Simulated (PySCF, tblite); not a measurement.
# C9H12Cl4N4, a solvent cluster: infrared bands, interaction energy, NMR shifts and electronic excitations, part 4 of 4

tblite 0.8.0 and PySCF 2.14.0. Atoms count from 0, parts from 1. The steps go on from the part before.

### Step 7. TDDFT and polarisability: WP04/6-31G in methanol

The job: settings as JSON, then the geometry in Å.

```
{"job": {"kind": "uv", "xc": "WP04", "basis": "6-31G", "nstates": 10, "ntriplets": 2, "tda": true, "solvent": "methanol"}, "charge": 0, "multiplicity": 1, "parts": [{"atoms": "0-4", "charge": 0, "multiplicity": 1}, {"atoms": "5-10", "charge": 0, "multiplicity": 1}, {"atoms": "11-16", "charge": 0, "multiplicity": 1}, {"atoms": "17-22", "charge": 0, "multiplicity": 1}, {"atoms": "23-28", "charge": 0, "multiplicity": 1}]}
Cl     1.342048    -0.970337     1.240702
C     -0.175619    -0.569284     0.443483
Cl    -0.142101     1.129667    -0.052065
Cl    -0.394187    -1.588916    -0.991737
Cl    -1.520058    -0.823219     1.565061
C     -2.524138    -3.630436    -3.485703
C     -2.292363    -2.230957    -3.662746
N     -2.116136    -1.107594    -3.795839
H     -1.627736    -4.096717    -3.072996
H     -3.354912    -3.763724    -2.793331
H     -2.764972    -4.088122    -4.443972
C     -3.595251     0.373244    -1.386785
C     -3.772225    -0.995012    -1.015117
N     -3.911246    -2.094354    -0.728360
H     -4.560855     0.813302    -1.632022
H     -3.139519     0.924299    -0.565590
H     -2.945464     0.408077    -2.262587
C     -2.361936    -4.646216     0.433716
C     -1.146017    -4.232732     1.058937
N     -0.166446    -3.903904     1.552026
H     -2.966595    -5.211104     1.141540
H     -2.917263    -3.767369     0.100367
H     -2.119652    -5.269885    -0.425990
C      2.117902    -4.137417    -0.670024
C      0.972769    -4.541703    -1.423319
N      0.050587    -4.868027    -2.017475
H      1.804395    -3.954862     0.358843
H      2.869066    -4.925492    -0.691060
H      2.531871    -3.223471    -1.093578
```

Level: TDA WP04/6-31G, vertical, IEF-PCM methanol (non-equilibrium linear response), core orbitals frozen in the response.

The log of the run:

```text
coarse grid: 27960 points
cycle   1  E = -2439.4776487422  dE =  2.106e+00  |g| = 1.295e+00  |ddm| = 5.805e+00
cycle   2  E = -2438.1267316026  dE =  1.351e+00  |g| = 2.720e+00  |ddm| = 3.585e+00
cycle   3  E = -2439.8731269568  dE = -1.746e+00  |g| = 3.484e-01  |ddm| = 2.426e+00
cycle   4  E = -2439.9007184530  dE = -2.759e-02  |g| = 1.362e-01  |ddm| = 3.984e-01
cycle   5  E = -2439.9038994642  dE = -3.181e-03  |g| = 6.619e-02  |ddm| = 1.533e-01
cycle   6  E = -2439.9050054745  dE = -1.106e-03  |g| = 1.174e-02  |ddm| = 6.652e-02
cycle   7  E = -2439.9050356490  dE = -3.017e-05  |g| = 4.617e-03  |ddm| = 1.261e-02
cycle   8  E = -2439.9050400457  dE = -4.397e-06  |g| = 1.258e-03  |ddm| = 3.900e-03
final grid: 256288 points
cycle   9  E = -2439.6939577536  dE = -5.246e-05  |g| = 1.217e-02  |ddm| = 5.233e-02
cycle  10  E = -2439.6939166164  dE =  4.114e-05  |g| = 1.780e-02  |ddm| = 2.699e-02
cycle  11  E = -2439.6939903738  dE = -7.376e-05  |g| = 5.733e-03  |ddm| = 1.805e-02
cycle  12  E = -2439.6939977082  dE = -7.334e-06  |g| = 9.897e-04  |ddm| = 4.665e-03
cycle  13  E = -2439.6939979396  dE = -2.314e-07  |g| = 2.112e-04  |ddm| = 9.834e-04
cycle  14  E = -2439.6939979503  dE = -1.071e-08  |g| = 6.130e-05  |ddm| = 2.473e-04
cycle  15  E = -2439.6939979509  dE = -6.403e-10  |g| = 3.880e-05  |ddm| = 7.441e-05
cycle  16  E = -2439.6939979513  dE = -3.338e-10  |g| = 4.217e-06  |ddm| = 2.985e-05
converged SCF energy = -2439.6939979513

Static polarisability (au): isotropic 164.888, principal 135.807 170.452 188.405

Singlet excitations
state   eV       nm        f      main configurations
  1   5.6746    218.5   0.00052   H->L 0.96
  2   5.7314    216.3   0.00001   H-1->L 0.52, H-2->L 0.45
  3   5.7454    215.8   0.00004   H-3->L 0.77, H-1->L 0.11, H-2->L 0.10
  4   5.9478    208.5   0.00029   H-2->L 0.43, H-1->L 0.34, H-3->L 0.20
  5   6.2101    199.6   0.00992   H-4->L 0.97
  6   6.2741    197.6   0.00044   H-5->L 0.81, H-6->L 0.15
  7   6.3408    195.5   0.00212   H-6->L 0.66, H-8->L 0.13, H-5->L 0.11
  8   6.4104    193.4   0.00147   H-9->L 0.39, H-7->L 0.28, H-8->L 0.14
  9   6.4258    192.9   0.00062   H-8->L 0.67, H-9->L 0.27
 10   6.4410    192.5   0.00066   H-7->L 0.64, H-9->L 0.30

Triplet excitations (Tamm-Dancoff, eV): 5.3042 5.3486

== part 1 alone, relaxed ==
coarse grid: 7584 points
cycle   1  E = -1896.1797310086  dE =  8.043e-01  |g| = 7.390e-01  |ddm| = 2.977e+00
cycle   2  E = -1895.6403128146  dE =  5.394e-01  |g| = 1.673e+00  |ddm| = 2.344e+00
cycle   3  E = -1896.3455044637  dE = -7.052e-01  |g| = 8.380e-02  |ddm| = 1.451e+00
cycle   4  E = -1896.3473562680  dE = -1.852e-03  |g| = 2.754e-02  |ddm| = 1.639e-01
cycle   5  E = -1896.3475865065  dE = -2.302e-04  |g| = 1.193e-03  |ddm| = 3.758e-02
cycle   6  E = -1896.3475868421  dE = -3.356e-07  |g| = 3.093e-04  |ddm| = 1.404e-03
final grid: 58192 points
cycle   7  E = -1896.2613592723  dE =  4.174e-06  |g| = 5.834e-03  |ddm| = 1.050e-02
cycle   8  E = -1896.2613328377  dE =  2.643e-05  |g| = 1.145e-02  |ddm| = 1.651e-02
cycle   9  E = -1896.2613683929  dE = -3.556e-05  |g| = 2.564e-04  |ddm| = 1.108e-02
cycle  10  E = -1896.2613684142  dE = -2.135e-08  |g| = 2.139e-05  |ddm| = 4.806e-04
cycle  11  E = -1896.2613684143  dE = -1.205e-10  |g| = 1.025e-05  |ddm| = 5.404e-05
converged SCF energy = -1896.2613684143

Static polarisability (au): isotropic 53.312, principal 53.306 53.309 53.321

Singlet excitations
state   eV       nm        f      main configurations
  1   5.7489    215.7   0.00000   H->L 0.99
  2   5.7491    215.7   0.00000   H-1->L 0.99
  3   5.7493    215.7   0.00000   H-2->L 1.00
  4   6.7220    184.4   0.01217   H-3->L 0.92
  5   6.7225    184.4   0.01213   H-4->L 0.58, H-5->L 0.36
  6   6.7229    184.4   0.01218   H-5->L 0.59, H-4->L 0.34
  7   7.1455    173.5   0.00000   H-6->L 0.71
  8   7.1457    173.5   0.00000   H-7->L 0.70
  9   7.2081    172.0   0.00000   H-2->L+2 0.28, H->L+1 0.22, H-1->L+3 0.21
 10   7.2304    171.5   0.00000   H->L+1 0.39, H-2->L+2 0.17, H-2->L+1 0.13

Triplet excitations (Tamm-Dancoff, eV): 5.3576 5.3579

== part 2 alone, relaxed ==
coarse grid: 5096 points
cycle   1  E = -135.8290484980  dE =  2.917e-01  |g| = 5.449e-01  |ddm| = 2.506e+00
cycle   2  E = -135.6183118950  dE =  2.107e-01  |g| = 1.091e+00  |ddm| = 1.481e+00
cycle   3  E = -135.8889791597  dE = -2.707e-01  |g| = 1.875e-01  |ddm| = 1.019e+00
cycle   4  E = -135.8978872294  dE = -8.908e-03  |g| = 2.239e-02  |ddm| = 1.715e-01
cycle   5  E = -135.8980005576  dE = -1.133e-04  |g| = 7.306e-03  |ddm| = 2.452e-02
cycle   6  E = -135.8980158136  dE = -1.526e-05  |g| = 7.137e-04  |ddm| = 9.001e-03
cycle   7  E = -135.8980159292  dE = -1.156e-07  |g| = 8.986e-05  |ddm| = 7.615e-04
final grid: 49528 points
cycle   8  E = -135.8658946001  dE = -7.074e-06  |g| = 4.797e-03  |ddm| = 1.175e-02
cycle   9  E = -135.8658935941  dE =  1.006e-06  |g| = 5.270e-03  |ddm| = 9.272e-03
cycle  10  E = -135.8659003395  dE = -6.745e-06  |g| = 1.653e-03  |ddm| = 4.917e-03
cycle  11  E = -135.8659009279  dE = -5.883e-07  |g| = 2.380e-04  |ddm| = 1.367e-03
cycle  12  E = -135.8659009418  dE = -1.396e-08  |g| = 1.445e-05  |ddm| = 2.053e-04
cycle  13  E = -135.8659009419  dE = -5.082e-11  |g| = 1.849e-06  |ddm| = 1.468e-05
converged SCF energy = -135.8659009419

Static polarisability (au): isotropic 25.566, principal 18.508 18.509 39.681

Singlet excitations
state   eV       nm        f      main configurations
  1   8.3810    147.9   0.00000   H-1->L 0.49, H->L+1 0.49
  2   8.4932    146.0   0.00410   H->L 0.43, H-1->L+1 0.43
  3   8.4932    146.0   0.00409   H->L+1 0.43, H-1->L 0.43
  4  10.0157    123.8   0.03981   H-2->L 0.98
  5  10.0159    123.8   0.03981   H-2->L+1 0.98
  6  11.4123    108.6   0.00457   H->L+2 0.99
  7  11.4125    108.6   0.00457   H-1->L+2 0.99
  8  11.8088    105.0   0.72423   H->L 0.21, H-1->L+1 0.21, H-3->L 0.17
  9  11.8115    105.0   0.00000   H-3->L+1 0.49, H-4->L 0.49
 10  12.0024    103.3   0.02177   H-4->L 0.45, H-3->L+1 0.45

Triplet excitations (Tamm-Dancoff, eV): 6.6658 7.3365
```

Wall time 1.8 min (1 thread of Intel Xeon Platinum 8488C, shared host); peak memory 1.6 GiB.

In short: HOMO -10.12 eV, LUMO -3.81 eV; lowest singlet 5.67 eV.

### Step 8. Comparing the runs: electronic excitations

Excitations and ground-state properties, with basis size and wall time:

```tsv
run	lowest singlet (eV)	brightest (eV)	f	gap (eV)	α (Å³)	μ (D)	functions	time
BLYP/cc-pVDZ in benzene	5.11	5.11	0.001	4.99	25.22	0.07	314	94 s
WP04/6-31G in methanol	5.67	6.21	0.010	6.31	24.43	0.40	193	1.8 min
```

### Step 9. Summary of results

The summary covers parts 1 to 4.

| quantity | value |
| --- | --- |
| binding energy (GFN2-xTB) | -24.25 kcal/mol |
| strongest single infrared mode (GFN2-xTB) | 2419 cm⁻¹ |
| interaction energy, counterpoise (PBE0-D3(BJ)/def2-SVP) | -20.87 kcal/mol |
| superposition error | 11.42 kcal/mol |
| binding energy (with deformation) | -20.39 kcal/mol |
| ΔG of binding, 298 K, 1 atm (xTB thermal terms) | +22.4 kcal/mol |
| ¹³C shifts against TMS (PBE0/pcSseg-1) | 137.1, 130.0, 129.1, 128.3, 128.2, 3.7, 3.6, 1.7, 1.3 ppm |
| ¹H shifts against TMS (PBE0/pcSseg-1) | 4.24, 3.91, 3.84, 3.78, 2.28, 2.22, 2.22, 2.07, 1.95, 1.89, 1.55, 1.52 ppm |
| ³⁵Cl shifts against HCl (PBE0/pcSseg-1) | 647, 628, 626, 616 ppm |
| ¹⁵N shifts against NH3 (PBE0/pcSseg-1) | 289.6, 288.7, 286.8, 283.4 ppm |
| largest proton shift on binding | H21, +2.32 ppm |
| lowest singlet (BLYP/cc-pVDZ) | 5.11 eV (243 nm), f = 0.001 |
| lowest triplet | 4.84 eV |
| range of the lowest singlet | 5.11 to 5.67 eV |

What this shows: At its xTB geometry the search ends with the contact H21···N13 (weak hydrogen bond, 2.12 Å); 3 starts can't prove it the lowest minimum. Further contacts there: H8···N25 (weak hydrogen bond, 2.13 Å), H26···N19 (weak hydrogen bond, 2.30 Å). No mode is imaginary at GFN2-xTB; the softest lies at 19 cm⁻¹. The attractive terms split as electrostatic 41 %, orbital 36 %, dispersion 23 %, against 26.48 kcal/mol of Pauli repulsion. The terms sum to the uncorrected energy, so the orbital term holds the superposition error. The superposition error is 55 % of the corrected value, so this basis is small for the task. With harmonic xTB thermal terms the free energy of binding in the gas phase is about +22.4 kcal/mol; soft modes make that rough. The geometry is that of tight binding, not a minimum at this level, so the binding values are rough. C1 stands next to heavy halogen, whose spin-orbit shielding this run leaves out, so the computed shift lies too far downfield, most of all for carbon beside Br or I. On binding (GIAO PBE0/pcSseg-1 NMR shielding, non-relativistic, gas phase), H21 moves most among the protons, 2.32 ppm downfield. The first singlet state (HOMO→LUMO 0.96) lies at 5.11 eV and is weak. The lowest triplet lies 0.27 eV below the lowest singlet. The lowest singlet runs from 5.11 eV (BLYP/cc-pVDZ in benzene) to 5.67 eV (WP04/6-31G in methanol), while the orbital gap spans 4.99 to 6.31 eV. The lowest state need not be the same one in every run. The runs solved for a few states only, so the brightest column depends on that window.
